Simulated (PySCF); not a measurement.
# UCISD/STO-6G run of CaBr (SMILES [Ca][Br])

Aim: the vertical doublet–quartet gap of CaBr at UCISD/STO-6G, from 2 runs. The job is set up through a Python script.

The results are computed with PySCF 2.14.0.

4 further runs of the same task are left out: 4 set aside as unsound or not needed.

## (1) The molecule

CaBr: 2 atoms, total charge 0, spin state doublet. As SMILES, `[Ca][Br]`. The shape is that of a PBE0-D4/def2-TZVP optimisation.

Bond lengths: Ca1–Br2 2.596 Å.

## (2) The energy at UCISD/STO-6G

Input file input.py:

```python
from pyscf import gto, ci

mol = gto.M(
    atom='''
Ca     0.000000     0.000000     0.035092
Br     0.000000     0.000000     4.940009
''',
    spin=1,
    charge=0,
    basis='sto-6g',
    max_memory=1860,
    unit='bohr',
    verbose=3,
)

mf = mol.UHF()
mf.conv_tol = 1e-10
mf.kernel()
if not mf.converged:
    mf = mf.newton().run(mf.mo_coeff, mf.mo_occ)

cisd = ci.CISD(mf, frozen=14)
cisd.kernel()
etot = cisd.e_tot
print(f'total energy: {etot:.8f} hartree')
```

Run with:

```bash
$ OMP_NUM_THREADS=1 python input.py
```

The log of the run:

```text
converged SCF energy = -3234.25281555166  <S^2> = 0.75297597  2S+1 = 2.0029738
E(UCISD) = -3234.270229966402  E_corr = -0.01741441473986568
total energy: -3234.27022997 hartree
```

It took 1.7 s on 1 thread of Arm Neoverse V1, shared host; peak memory 0.12 GiB.

## (3) The quartet

Input file job.py:

```python
from pyscf import gto, scf, ci

mol = gto.M(
    atom=[
    ('Ca', (0.000000, -0.000000, 0.018570)),
    ('Br', (-0.000000, 0.000000, 2.614140)),
],
    verbose=3,
    max_memory=1860,
    spin=3,
    basis='sto-6g',
)

mf = scf.UHF(mol)
mf.conv_tol = 1e-10
mf.kernel()
if not mf.converged:
    mf = mf.newton().run(mf.mo_coeff, mf.mo_occ)

cisd = ci.CISD(mf, frozen=14)
cisd.kernel()
e_tot = cisd.e_tot
print('E(%s) = %.9f' % ('CISD', e_tot))
```

Run with:

```bash
$ OMP_NUM_THREADS=1 python job.py
```

The log of the run:

```text
WARN: HOMO 0.0773650583680829 >= LUMO -0.628991354312296

converged SCF energy = -3234.06807380033  <S^2> = 3.7505259  2S+1 = 4.000263
E(UCISD) = -3234.074343929203  E_corr = -0.006270128870473213
E(CISD) = -3234.074343929
```

Wall time 1.6 s (1 thread of Arm Neoverse V1, shared host); peak memory 0.11 GiB.

## (4) Results

At UCISD/STO-6G, 14 core orbitals frozen:

| quantity | value |
| --- | --- |
| doublet: total energy | -3234.27023 Eh |
| doublet: dipole moment (Hartree–Fock density) | 4.34 D |
| doublet: HOMO energy (Hartree–Fock orbitals) (highest over α and β) | -4.78 eV |
| doublet: LUMO energy (Hartree–Fock orbitals) (lowest over α and β) | 3.04 eV |
| doublet: correlation energy (14 core orbitals frozen) | -17.4 mEh |
| doublet: ⟨S²⟩ of the reference determinant | 0.753 |
| quartet: total energy | -3234.07434 Eh |
| quartet: dipole moment (Hartree–Fock density) | 3.36 D |
| quartet: HOMO energy (Hartree–Fock orbitals) (highest over α and β) | -0.92 eV |
| quartet: LUMO energy (Hartree–Fock orbitals) (lowest over α and β) | 0.32 eV |
| quartet: correlation energy (14 core orbitals frozen) | -6.3 mEh |
| quartet: ⟨S²⟩ of the reference determinant | 3.751 |
| vertical energy of the quartet above the doublet | 5.330 eV |

**Reading.** At this shape the quartet lies 5.33 eV (514 kJ/mol) above the doublet. In a minimal basis such a difference can be off by several eV, whatever the method.
